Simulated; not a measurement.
# LiAl4O: from a guess to a relaxed structure, part 2 of 4

Where does this trial cell of LiAl4O go when cell and atoms are let free?

DFT PBE, scalar-relativistic, plane waves, PAW. Earlier steps stand in the parts before.

### Step 4. A loose first relaxation

The input, input.yaml:

```yaml
crystal:
  lattice:
    - [3.37797241, -3.51324321, 0.0]
    - [3.37797241, 3.51324321, 0.0]
    - [0.0, 0.0, 3.22748354]
  atoms:
    - { symbol: Li, position: [0.0, 0.0, 0.5] }
    - { symbol: Al, position: [0.79550177, 0.79550177, 0.0] }
    - { symbol: Al, position: [0.6948368, 0.3051632, 0.5] }
    - { symbol: Al, position: [0.20449823, 0.20449823, 0.0] }
    - { symbol: Al, position: [0.3051632, 0.6948368, 0.5] }
    - { symbol: O, position: [0.5, 0.5, 0.0] }
basis:
  ecutwfc: 420
kpoints:
  mp_grid: { grid: [4, 4, 6] }
hamiltonian:
  xc: pbe
scf:
  occupations: { method: gaussian, width: 0.1 }
  lower_state_search: "off"
output:
  forces: true
  stress: true
  eigenvalues: true
relax:
  adjacent_minimum: "off"
  f_tol: 0.04
  max_steps: 70
  cell: { stress_tol: 0.4 }
```

Run with:

```sh
$ dft run input.yaml --threads 1 --pin off --max-ram 2560MiB --backend cpu --events-out ev --progress --plain --runs-dir out
```

Log:

```text
Warning: RAYON_NUM_THREADS=1 ignored (pool sized by the plan → 1); use --threads N
Engine: dft, x86_64-unknown-linux-gnu
Pseudopotentials: kind: paw
Pseudopotential: Li, paw, valence charge 3, recommended cutoff 420 eV (normal), Li.paw
Pseudopotential: Al, paw, valence charge 3, recommended cutoff 420 eV (normal), Al.paw
Pseudopotential: O, paw, valence charge 6, recommended cutoff 420 eV (normal), O.paw
Functional definition: PBE
  parameter kappa = 0.804
  parameter beta = 0.06672455060314922
  exchange = pbe_x(kappa = kappa, mu = beta*pi^2/3)
  correlation = pbe_c(beta = beta)
Crystal: 6 atoms, lattice volume = 76.605 Å³
Basis set: ecut = 420 eV, 1499 PW (Γ), exchange–correlation on 72×72×48 points (8 copies of the dense FFT grid, shifted against one another)
Bands: 17, of which v1, the nominal top of the filled ones, is band 11 counted from 1 (10 counted from 0)
Symmetry: 8 space group operations
Space group: Cmmm (ITA 65), of the structure as read, at distance tolerance 4.2e-5 Å
k-points: 28 of 96
Non-local potential: Li, projectors of the file, l = 0: 3, l = 1: 2, l = 2: 1
Non-local potential: Al, projectors of the file, l = 0: 2, l = 1: 2, l = 2: 1
Non-local potential: O, projectors of the file, l = 0: 2, l = 1: 2, l = 2: 1
PAW form: soft (Blöchl's): semilocal exchange-correlation on the pseudo side does not see the compensation charge
PAW one-centre angular grid: Li, 110 points (default); XC on 64 Gauss nodes
PAW one-centre angular grid: Al, 110 points (default); XC on 64 Gauss nodes
PAW one-centre angular grid: O, 110 points (default); XC on 64 Gauss nodes
Initial density: superposition of atomic densities (neutral atoms: chi_scale 0, normalization atom), corrected by the library's trained network
Initial wavefunctions: pseudopotential atomic-orbital guess
Functional: x = pbe(κ = 0.804, μ = 0.2195149727645171), c = pbe(β = 0.06672455060314922)
SCF iter   1: F=—  HF=-2918.487207 eV  |F-HF|=—  |Δ(HF+E_count)|=         —  Δρ=6.96e-3  dr2=5.25e-2  ethr=1.77e-3  ⟨swp⟩=7.4  Hψ=3220  notcnv=0  defer=1
preconditioner: auto → Kerker (q_TF=auto, 2.199 Å⁻¹)  [metal: Δε(μ)=0.055 eV  Ē_g=8.439 eV  σ=0.100 eV  W_gap=0.30  n_scr=10 (ndim 8)  ℏωp=17.5 eV  f_vac=0.000  D(μ)=1.55/eV (n_scr^D=8)]
SCF iter   2: F=—  HF=-2918.479390 eV  |F-HF|=—  |Δ(HF+E_count)|=   7.82e-3  Δρ=3.20e-3  dr2=1.12e-2  ethr=2.50e-4  ⟨swp⟩=1.0  Hψ=701  notcnv=0  defer=2
SCF iter   3: F=—  HF=-2918.477447 eV  |F-HF|=—  |Δ(HF+E_count)|=   1.94e-3  Δρ=1.69e-3  dr2=3.25e-3  ethr=5.34e-5  ⟨swp⟩=2.5  Hψ=687  notcnv=0  defer=2
SCF iter   4: F=—  HF=-2918.476819 eV  |F-HF|=—  |Δ(HF+E_count)|=   6.28e-4  Δρ=3.88e-4  dr2=9.20e-5  ethr=1.55e-5  ⟨swp⟩=2.5  Hψ=645  notcnv=0  defer=2
SCF iter   5: F=—  HF=-2918.476777 eV  |F-HF|=—  |Δ(HF+E_count)|=   4.23e-5  Δρ=6.94e-5  dr2=6.17e-6  ethr=4.38e-7  ⟨swp⟩=2.2  Hψ=693  notcnv=0  defer=2
SCF iter   6: F=—  HF=-2918.476775 eV  |F-HF|=—  |Δ(HF+E_count)|=   1.60e-6  Δρ=1.29e-5  dr2=1.89e-7  ethr=2.94e-8  ⟨swp⟩=2.8  Hψ=664  notcnv=0  defer=2
SCF iter   7: F=-2918.476775 eV  HF=-2918.476775 eV  |F-HF|=4.24e-9  |Δ(HF+E_count)|=   5.08e-8  Δρ=2.53e-6  dr2=7.50e-9  ethr=4.76e-10  ⟨swp⟩=8.1  Hψ=2197  notcnv=0
SCF 1 converged in 7 iterations: F = -2918.476775 eV  dr2 = 7.50e-9
relax step   1: F+E_penalty+E_count = -2918.47677503 eV  Δ(F+E_penalty+E_count) = +0.000e0 eV  max|allowed force component| = 1.574e0 eV/Å  Δτ_max = 0.0000 Å  P = +18.880 GPa  Ω = 76.605 Å³  (7 SCF iters, dr2 threshold 1.00e-7 eV, accepted)
Crystal: 6 atoms, lattice volume = 84.264 Å³
Basis set: ecut = 420 eV, 1645 PW (Γ), exchange–correlation on 72×72×48 points (8 copies of the dense FFT grid, shifted against one another)
Initial density: handed on by an earlier stage of this run
Initial wavefunctions: those handed on with the density
SCF iter   1: F=—  HF=-2919.419087 eV  |F-HF|=—  |Δ(HF+E_count)|=         —  Δρ=1.36e-2  dr2=6.63e-1  ethr=3.10e-3  ⟨swp⟩=6.0  Hψ=2546  notcnv=0
preconditioner: auto → none  [insulator: Δε(μ)=0.143 eV  Ē_g=8.001 eV  σ=0.100 eV  W_gap=0.69  n_scr=10 (ndim 8)  ℏωp=16.7 eV  f_vac=0.000  D(μ)=1.00/eV (n_scr^D=4)  ε∞_Penn≈5.3]
SCF iter   2: F=—  HF=-2919.267782 eV  |F-HF|=—  |Δ(HF+E_count)|=   1.51e-1  Δρ=4.17e-3  dr2=3.25e-2  ethr=3.10e-3  ⟨swp⟩=2.1  Hψ=852  notcnv=0  defer=45
SCF iter   3: F=—  HF=-2919.258381 eV  |F-HF|=—  |Δ(HF+E_count)|=   9.40e-3  Δρ=1.52e-3  dr2=2.94e-3  ethr=1.55e-4  ⟨swp⟩=2.1  Hψ=589  notcnv=0  defer=44
SCF iter   4: F=—  HF=-2919.257437 eV  |F-HF|=—  |Δ(HF+E_count)|=   9.45e-4  Δρ=2.89e-4  dr2=7.92e-5  ethr=1.40e-5  ⟨swp⟩=2.5  Hψ=645  notcnv=0  defer=44
SCF iter   5: F=—  HF=-2919.257411 eV  |F-HF|=—  |Δ(HF+E_count)|=   2.58e-5  Δρ=2.90e-5  dr2=7.16e-7  ethr=3.77e-7  ⟨swp⟩=2.1  Hψ=668  notcnv=0  defer=43
SCF iter   6: F=-2919.257411 eV  HF=-2919.257411 eV  |F-HF|=3.38e-9  |Δ(HF+E_count)|=   9.21e-8  Δρ=5.46e-6  dr2=2.04e-8  ethr=2.86e-9  ⟨swp⟩=8.9  Hψ=2374  notcnv=0
the search or the solves at the SCF's close seem to have found levels that the self-consistency loop had missed (the run counts 1). By its estimate they hold under 1e-12 electrons; where the run keeps them, the occupations were computed again with them
SCF 2 converged in 6 iterations: F = -2919.257411 eV  dr2 = 2.04e-8
relax step   2: F+E_penalty+E_count = -2919.25741068 eV  Δ(F+E_penalty+E_count) = -7.806e-1 eV  max|allowed force component| = 1.128e0 eV/Å  Δτ_max = 0.0414 Å  P = +8.959 GPa  Ω = 84.264 Å³  energy of the carried Pulay correction = -8.494e-3 eV  (6 SCF iters, dr2 threshold 6.00e-7 eV, accepted)
Crystal: 6 atoms, lattice volume = 91.781 Å³
Basis set: ecut = 420 eV, 1797 PW (Γ), exchange–correlation on 72×72×48 points (8 copies of the dense FFT grid, shifted against one another)
SCF iter   1: F=—  HF=-2919.830329 eV  |F-HF|=—  |Δ(HF+E_count)|=         —  Δρ=1.40e-2  dr2=6.90e-1  ethr=3.10e-3  ⟨swp⟩=6.3  Hψ=2594  notcnv=0
preconditioner: auto → Kerker (q_TF=auto, 2.134 Å⁻¹)  [metal: Δε(μ)=0.079 eV  Ē_g=7.593 eV  σ=0.100 eV  W_gap=0.41  n_scr=10 (ndim 8)  ℏωp=16.0 eV  f_vac=0.000  D(μ)=2.26/eV (n_scr^D=10)]
SCF iter   2: F=—  HF=-2919.722802 eV  |F-HF|=—  |Δ(HF+E_count)|=   1.08e-1  Δρ=7.96e-3  dr2=1.44e-1  ethr=3.10e-3  ⟨swp⟩=1.8  Hψ=744  notcnv=0  defer=13
SCF iter   3: F=—  HF=-2919.686645 eV  |F-HF|=—  |Δ(HF+E_count)|=   3.62e-2  Δρ=3.21e-3  dr2=2.56e-2  ethr=6.86e-4  ⟨swp⟩=2.5  Hψ=618  notcnv=0  defer=42
SCF iter   4: F=—  HF=-2919.679172 eV  |F-HF|=—  |Δ(HF+E_count)|=   7.47e-3  Δρ=6.30e-4  dr2=2.95e-4  ethr=1.22e-4  ⟨swp⟩=2.5  Hψ=669  notcnv=0  defer=42
SCF iter   5: F=—  HF=-2919.679252 eV  |F-HF|=—  |Δ(HF+E_count)|=   7.97e-5  Δρ=1.57e-4  dr2=2.08e-5  ethr=1.41e-6  ⟨swp⟩=2.9  Hψ=774  notcnv=0  defer=45
SCF iter   6: F=—  HF=-2919.679245 eV  |F-HF|=—  |Δ(HF+E_count)|=   6.35e-6  Δρ=2.59e-5  dr2=9.12e-7  ethr=9.92e-8  ⟨swp⟩=2.3  Hψ=657  notcnv=0  defer=45
SCF iter   7: F=-2919.679245 eV  HF=-2919.679245 eV  |F-HF|=7.74e-8  |Δ(HF+E_count)|=   2.06e-7  Δρ=8.84e-6  dr2=9.20e-8  ethr=2.86e-9  ⟨swp⟩=9.1  Hψ=2478  notcnv=0
SCF 3 converged in 7 iterations: F = -2919.679245 eV  dr2 = 9.20e-8
relax step   3: F+E_penalty+E_count = -2919.67924500 eV  Δ(F+E_penalty+E_count) = -4.218e-1 eV  max|allowed force component| = 6.239e-1 eV/Å  Δτ_max = 0.0665 Å  P = +2.776 GPa  Ω = 91.781 Å³  energy of the carried Pulay correction = -1.608e-2 eV  (7 SCF iters, dr2 threshold 6.00e-7 eV, accepted)
[... from here on, the SCF cycles and remarks between the steps are left out ...]
relax step   4: F+E_penalty+E_count = -2919.87144321 eV  Δ(F+E_penalty+E_count) = -1.922e-1 eV  max|allowed force component| = 1.426e-1 eV/Å  Δτ_max = 0.0456 Å  P = +2.158 GPa  Ω = 94.385 Å³  energy of the carried Pulay correction = -1.856e-2 eV  (6 SCF iters, dr2 threshold 6.00e-7 eV, accepted)
relax step   5: F+E_penalty+E_count = -2919.98956796 eV  Δ(F+E_penalty+E_count) = -1.181e-1 eV  max|allowed force component| = 1.010e-1 eV/Å  Δτ_max = 0.0157 Å  P = +0.932 GPa  Ω = 97.010 Å³  energy of the carried Pulay correction = -2.098e-2 eV  (6 SCF iters, dr2 threshold 6.00e-7 eV, accepted)
relax step   6: F+E_penalty+E_count = -2920.05835780 eV  Δ(F+E_penalty+E_count) = -6.879e-2 eV  max|allowed force component| = 9.511e-2 eV/Å  Δτ_max = 0.0367 Å  P = -0.085 GPa  Ω = 97.896 Å³  energy of the carried Pulay correction = -2.178e-2 eV  (6 SCF iters, dr2 threshold 6.00e-7 eV, accepted)
relax step   7: F+E_penalty+E_count = -2920.07267422 eV  Δ(F+E_penalty+E_count) = -1.432e-2 eV  max|allowed force component| = 1.955e-1 eV/Å  Δτ_max = 0.0109 Å  P = +0.228 GPa  Ω = 97.462 Å³  energy of the carried Pulay correction = -2.139e-2 eV  (6 SCF iters, dr2 threshold 6.00e-7 eV, accepted)
relax step   8: F+E_penalty+E_count = -2920.09432300 eV  Δ(F+E_penalty+E_count) = -2.165e-2 eV  max|allowed force component| = 3.397e-2 eV/Å  Δτ_max = 0.0412 Å  P = -0.686 GPa  Ω = 97.191 Å³  energy of the carried Pulay correction = -2.115e-2 eV  (6 SCF iters, dr2 threshold 6.00e-7 eV, accepted)
relax step   9: F+E_penalty+E_count = -2920.04741623 eV  Δ(F+E_penalty+E_count) = +4.691e-2 eV  max|allowed force component| = 4.011e-1 eV/Å  Δτ_max = 0.0539 Å  P = +0.176 GPa  Ω = 94.795 Å³  energy of the carried Pulay correction = -1.894e-2 eV  (6 SCF iters, dr2 threshold 6.00e-7 eV, rejected (line search))
relax step  10: F+E_penalty+E_count = -2920.10476117 eV  Δ(F+E_penalty+E_count) = -1.044e-2 eV  max|allowed force component| = 5.466e-2 eV/Å  Δτ_max = 0.0027 Å  P = -0.169 GPa  Ω = 95.742 Å³  energy of the carried Pulay correction = -1.982e-2 eV  (8 SCF iters, accepted)
relax step  11: F+E_penalty+E_count = -2920.10694266 eV  Δ(F+E_penalty+E_count) = -2.181e-3 eV  max|allowed force component| = 2.181e-2 eV/Å  Δτ_max = 0.0169 Å  P = +0.554 GPa  Ω = 94.511 Å³  energy of the carried Pulay correction = -1.868e-2 eV  (6 SCF iters, dr2 threshold 6.00e-7 eV, accepted)
relax step  12: F+E_penalty+E_count = -2920.10830244 eV  Δ(F+E_penalty+E_count) = -1.360e-3 eV  max|allowed force component| = 2.569e-2 eV/Å  Δτ_max = 0.0053 Å  P = -0.052 GPa  Ω = 95.218 Å³  energy of the carried Pulay correction = -1.934e-2 eV  (5 SCF iters, dr2 threshold 6.00e-7 eV, accepted)
relax step  13: F+E_penalty+E_count = -2920.43475563 eV  Δ(F+E_penalty+E_count) = -3.265e-1 eV  max|allowed force component| = 3.761e-2 eV/Å  Δτ_max = 0.0000 Å  P = +2.620 GPa  Ω = 95.218 Å³  stress off target by 6.46e0 GPa  SCF on the basis re-selected at this cell (its energy is not comparable with the rows above)  (7 SCF iters)
relax step  14: F+E_penalty+E_count = -2920.54581844 eV  Δ(F+E_penalty+E_count) = -1.111e-1 eV  max|allowed force component| = 3.707e-1 eV/Å  Δτ_max = 0.0180 Å  P = +2.390 GPa  Ω = 97.893 Å³  energy of the carried Pulay correction = -3.185e-3 eV  (6 SCF iters, dr2 threshold 6.00e-7 eV, accepted)
relax step  15: F+E_penalty+E_count = -2920.60339499 eV  Δ(F+E_penalty+E_count) = -5.758e-2 eV  max|allowed force component| = 1.499e-1 eV/Å  Δτ_max = 0.0238 Å  P = +0.556 GPa  Ω = 101.301 Å³  energy of the carried Pulay correction = -8.164e-3 eV  (6 SCF iters, dr2 threshold 6.00e-7 eV, accepted)
relax step  16: F+E_penalty+E_count = -2920.60661038 eV  Δ(F+E_penalty+E_count) = -3.215e-3 eV  max|allowed force component| = 1.185e-1 eV/Å  Δτ_max = 0.0160 Å  P = -0.052 GPa  Ω = 104.364 Å³  energy of the carried Pulay correction = -1.371e-2 eV  (6 SCF iters, dr2 threshold 6.00e-7 eV, accepted)
relax step  17: F+E_penalty+E_count = -2920.60951103 eV  Δ(F+E_penalty+E_count) = -2.901e-3 eV  max|allowed force component| = 2.194e-2 eV/Å  Δτ_max = 0.0080 Å  P = -0.072 GPa  Ω = 104.257 Å³  energy of the carried Pulay correction = -1.354e-2 eV  (5 SCF iters, dr2 threshold 6.00e-7 eV, accepted)
Basis set: ecut = 420 eV, 2029 PW (Γ), exchange–correlation on 64×64×64 points (8 copies of the dense FFT grid, shifted against one another)
iter 1 solved again at ethr=6.75e-7 eV; its pass at ethr=3.10e-3 eV (dr2=1.42e-4 eV) is discarded
SCF iter   1: F=—  HF=-2920.636595 eV  |F-HF|=—  |Δ(HF+E_count)|=         —  Δρ=8.47e-4  dr2=1.23e-4  ethr=6.75e-7  ⟨swp⟩=2.5  Hψ=4211  notcnv=0
preconditioner: auto → Kerker (q_TF=auto, 2.089 Å⁻¹)  [metal: Δε(μ)=0.087 eV  Ē_g=6.927 eV  σ=0.100 eV  W_gap=0.46  n_scr=18 (ndim 8)  ℏωp=15.0 eV  f_vac=0.000  D(μ)=3.00/eV (n_scr^D=22)]
SCF iter   2: F=—  HF=-2920.636863 eV  |F-HF|=—  |Δ(HF+E_count)|=   2.68e-4  Δρ=4.08e-4  dr2=3.91e-5  ethr=5.84e-7  ⟨swp⟩=2.0  Hψ=705  notcnv=0
SCF iter   3: F=—  HF=-2920.636962 eV  |F-HF|=—  |Δ(HF+E_count)|=   9.89e-5  Δρ=1.90e-4  dr2=4.77e-6  ethr=1.86e-7  ⟨swp⟩=2.5  Hψ=694  notcnv=0
SCF iter   4: F=—  HF=-2920.636986 eV  |F-HF|=—  |Δ(HF+E_count)|=   2.40e-5  Δρ=9.36e-6  dr2=4.43e-8  ethr=2.27e-8  ⟨swp⟩=2.0  Hψ=704  notcnv=0
SCF iter   5: F=—  HF=-2920.636985 eV  |F-HF|=—  |Δ(HF+E_count)|=   9.89e-7  Δρ=1.37e-6  dr2=2.22e-9  ethr=1.83e-11  ⟨swp⟩=4.8  Hψ=1733  notcnv=0
SCF iter   6: F=-2920.636985 eV  HF=-2920.636985 eV  |F-HF|=1.82e-11  |Δ(HF+E_count)|=  5.00e-11  Δρ=2.91e-7  dr2=1.29e-10  ethr=1.06e-11  ⟨swp⟩=2.0  Hψ=1539  notcnv=0
SCF 18 converged in 6 iterations: F = -2920.636985 eV  dr2 = 1.29e-10
relax step  18: F+E_penalty+E_count = -2920.63698464 eV  Δ(F+E_penalty+E_count) = -2.747e-2 eV  max|allowed force component| = 2.403e-2 eV/Å  Δτ_max = 0.0000 Å  P = +0.098 GPa  Ω = 104.257 Å³  stress off target by 3.85e-1 GPa  SCF on the basis re-selected at this cell (its energy is not comparable with the rows above)  (6 SCF iters)
basis re-selected at this cell: Δ(F+E_penalty+E_count) = -2.747e-2 eV, ΔP = +0.170 GPa vs the last step (what re-selecting the basis moved, of the pressure what is left beyond the Pulay correction that the steps carried, after the strain that the cell walked since its last selection, with what the two solves' SCF thresholds leave and, on support functions, any second-order correction that the steps lacked; it is no measure of the basis error at this ecutwfc). The dense FFT grid was sized anew with the basis: this SCF ran on 32×32×32 points, the steps before it on 32×32×30, so part of this shift can come from that change (see relax.cell in the input reference). This SCF's stress stands 3.85e-1 GPa from its target on what of the cell is left free (relax.cell.stress_tol is 4.00e-1 GPa) and its largest allowed force component is 2.40e-2 eV/Å (relax.f_tol is 4.00e-2 eV/Å): within both
SCF converged after 6 iterations
Free energy (F): -2920.636985 eV
Harris-Foulkes:  -2920.636985 eV  (|F-HF|=1.82e-11)
Internal energy: -2920.621998 eV  (E = F + TS)
E sigma→0 (E₀):  -2920.629491 eV
Entropy (-TS):   -0.014987 eV (-2.498 meV/atom)
Fermi energy:    5.313226 eV
--- Per-component energies (eV) ---
  E_band       = -89.639930
  E_kinetic    = 283.056604
  E_local      = -679.899876  (includes V_loc(G=0)·N_el)
  E_nonlocal   = 57.547290
  E_hartree    = 265.494510
  E_xc         = -239.380301
  E_vxc        = -218.365634  (∫ρ·V_xc dr)
  E_paw        = -2048.228123  (= ΣΔE_a)
  E_vpaw       = -62.969937  (= ΣTr[D̂ρ^β])
  E_aug_tail   = 0.002456  (compensation charges beyond the density's cutoff)
  E_ewald      = -559.214558
  E_smearing   = -0.014987  (= −TS)
  E_closure    = 0.000000  (closes the sum)
  Σ components = -2920.636985   (vs F -2920.636985, Δ=0.00e0)
--- Forces (eV/Å), atoms counted from 1 ---
  atom   1  Li    -0.00000000     0.00000000     0.00000000
  atom   2  Al     0.02403146    -0.00000000     0.00000000
  atom   3  Al    -0.00000000     0.01132892    -0.00000000
  atom   4  Al    -0.02403146     0.00000000    -0.00000000
  atom   5  Al     0.00000000    -0.01132892     0.00000000
  atom   6  O      0.00000000     0.00000000     0.00000000
  max |Σ_I F_I| component: 3.47e-18 eV/Å
--- Stress (GPa, compression-positive) ---
       -0.384507       0.000000       0.000000
        0.000000       0.374835      -0.000000
        0.000000      -0.000000       0.302702
  P = ⅓ Tr σ = 0.0977 GPa (0.977 kbar)
--- Band table (eV; the first three rows and the last of 28) ---
  k-point 0: bands = ["-40.1739", "-14.5298", "-2.3763", "-2.2860", "-0.5258", "0.2071", "1.8269", "3.6817", "3.8907", "4.6332", "4.6567", "6.1757", "8.1130", "8.3781", "8.5078", "9.4386", "9.6466"]
  k-point 1: bands = ["-40.1739", "-14.5244", "-2.4491", "-2.2626", "-0.6345", "0.2569", "2.0035", "3.8555", "3.9241", "4.3977", "4.6197", "6.7922", "7.6548", "7.8446", "8.1974", "8.4257", "9.3573"]
  k-point 2: bands = ["-40.1739", "-14.5135", "-2.6180", "-2.2147", "-0.6876", "0.3628", "1.8746", "3.9798", "4.3636", "4.5801", "4.9052", "6.6516", "6.9977", "7.1075", "7.1432", "8.7009", "8.7271"]
  k-point 27: bands = ["-40.1738", "-14.4882", "-2.4448", "-1.7556", "-0.3599", "0.4041", "0.6050", "2.1267", "3.3031", "3.9007", "4.6466", "4.8119", "6.5484", "10.5462", "11.1296", "11.2377", "11.8019"]
--- Relaxed structure (16 steps of the walk, 15 accepted, 2 SCFs on fresh bases) ---
  F+E_penalty+E_count = -2920.63698464 eV   max|allowed force component| = 2.403e-2 eV/Å   (the final SCF, on the basis selected at the relaxed cell)
  cell:  # Å, volume = 104.2565 Å³
    - [3.058201735811925, -3.663219145219484, -3.783843916600925e-33]
    - [3.058201735811925, 3.663219145219484, 5.775186344553779e-33]
    - [1.6832008608299824e-33, 4.3907596175555846e-33, 4.653120583092563]
  atoms:
    - { symbol: Li, position: [1.2838496481213282e-19, 1.283849648121328e-19, 0.49999999999999994] }
    - { symbol: Al, position: [0.7869043374202883, 0.7869043374202883, -1.960817568238932e-33] }
    - { symbol: Al, position: [0.6762898943458172, 0.3237101056541827, 0.49999999999999994] }
    - { symbol: Al, position: [0.21309566257971174, 0.21309566257971174, 6.796828336068278e-34] }
    - { symbol: Al, position: [0.3237101056541827, 0.6762898943458172, 0.49999999999999994] }
    - { symbol: O, position: [0.49999999999999994, 0.49999999999999994, 3.3338445745750394e-34] }
```

It took 36 s on 1 thread of Intel Xeon Platinum 8488C (Sapphire Rapids), shared host; peak memory 0.41 GiB.

Relaxation path:

| step | energy from step 1 (eV/cell) | largest force component (eV/Å) | pressure (GPa) | volume (Å³) |
| --- | --- | --- | --- | --- |
| 1 | 0.0000 | 1.5740 | 18.88 | 76.61 |
| 2 | -0.7806 | 1.1282 | 8.96 | 84.26 |
| 3 | -1.2025 | 0.6239 | 2.78 | 91.78 |
| 4 | -1.3947 | 0.1426 | 2.16 | 94.38 |
| 5 | -1.5128 | 0.1010 | 0.93 | 97.01 |
| 6 | -1.5816 | 0.0951 | -0.08 | 97.90 |
| 7 | -1.5959 | 0.1955 | 0.23 | 97.46 |
| 8 | -1.6175 | 0.0340 | -0.69 | 97.19 |
| 9 | -1.5706 | 0.4011 | 0.18 | 94.79 |
| 10 | -1.6280 | 0.0547 | -0.17 | 95.74 |
| 11 | -1.6302 | 0.0218 | 0.55 | 94.51 |
| 12 | -1.6315 | 0.0257 | -0.05 | 95.22 |
| 13 | -1.9580 | 0.0376 | 2.62 | 95.22 |
| 14 | -2.0690 | 0.3707 | 2.39 | 97.89 |
| 15 | -2.1266 | 0.1499 | 0.56 | 101.30 |
| 16 | -2.1298 | 0.1185 | -0.05 | 104.36 |
| 17 | -2.1327 | 0.0219 | -0.07 | 104.26 |
| 18 | -2.1602 | 0.0240 | 0.10 | 104.26 |

Step 1 is the start. Steps 13, 18 each repeat the geometry before them on a plane-wave basis chosen anew, so the energy can jump there without any move. Step 9 was tried and not accepted.

Lengths and angles in the start's conventional setting:

|  | before | after | change |
| --- | --- | --- | --- |
| a (Å) | 6.756 | 6.116 | -9.5 % |
| b (Å) | 7.026 | 7.326 | +4.3 % |
| c (Å) | 3.227 | 4.653 | +44.2 % |
| volume (Å³/atom) | 12.77 | 17.38 | +36.1 % |
| shortest distance (Å) | 1.996 | 1.755 | -12.1 % |
| space group (0.01 Å) | Cmmm | Cmmm | same |

Forces and stress were held to the start's 8 operations: a distortion of lower symmetry was not tested.

### Step 5. Spin check on a coarse mesh

The input, input.yaml:

```yaml
crystal:
  lattice:
    - [3.0582017358, -3.6632191452, 0.0]
    - [3.0582017358, 3.6632191452, 0.0]
    - [0.0, 0.0, 4.6531205831]
  atoms:
    - { symbol: Li, position: [0.0, 0.0, 0.5] }
    - { symbol: Al, position: [0.7869043374, 0.7869043374, 0.0] }
    - { symbol: Al, position: [0.6762898943, 0.3237101057, 0.5] }
    - { symbol: Al, position: [0.2130956626, 0.2130956626, 0.0] }
    - { symbol: Al, position: [0.3237101057, 0.6762898943, 0.5] }
    - { symbol: O, position: [0.5, 0.5, 0.0], spin: 1.0 }
basis:
  ecutwfc: 420
kpoints:
  mp_grid: { grid: [4, 4, 4] }
hamiltonian:
  xc: pbe
scf:
  occupations: { method: gaussian, width: 0.1 }
  lower_state_search: "off"
output:
  forces: true
  stress: true
  eigenvalues: true
  populations: true
magnetization:
  spin_polarized: true
```

Run with:

```sh
$ dft run input.yaml --threads 1 --pin off --max-ram 2560MiB --backend cpu --events-out ev --progress --plain --runs-dir out
```

Log, cut to the lines that bear on the results:

```text
[...]
SCF converged after 16 iterations
Magnetization: -0.0000 μB (10.5000 up, 10.5000 down)
Absolute magnetization: 0.0000 μB (∫|ρ↑−ρ↓|, with the PAW one-centre terms)
Spin contamination: 0.0000 ħ² per cell (⟨S²⟩ above its minimum at these occupations)
[...]
--- Löwdin populations: 6 sites ---
  site symbol       q [e]    m [muB]
     0     Li      2.3408    -0.0000
     1     Al      2.7485     0.0000
     2     Al      3.0278    -0.0000
     3     Al      2.7485     0.0000
     4     Al      3.0278    -0.0000
     5      O      6.8180    -0.0000
  spilling = 0.013736 (of n_electrons = 21.000000)
```

Wall time 5.8 s (1 thread of Intel Xeon Platinum 8488C (Sapphire Rapids), shared host); peak memory 0.41 GiB.

By site:

```
atom  Löwdin electrons
 Li1              2.34
 Al2              2.75
 Al3              3.03
 Al4              2.75
 Al5              3.03
  O6              6.82
```

The Löwdin counts miss 0.29 of the 21 electrons, which the atomic orbitals do not span, so they are no charges.

The same cell is solved with trial moments on O. The largest site moment that stays is 0.00 μB and the cell's total 0.00 μB. The workflow keeps spin only above 0.25 μB on a site, so the next run goes without spin.

[end of part 2 of 4]
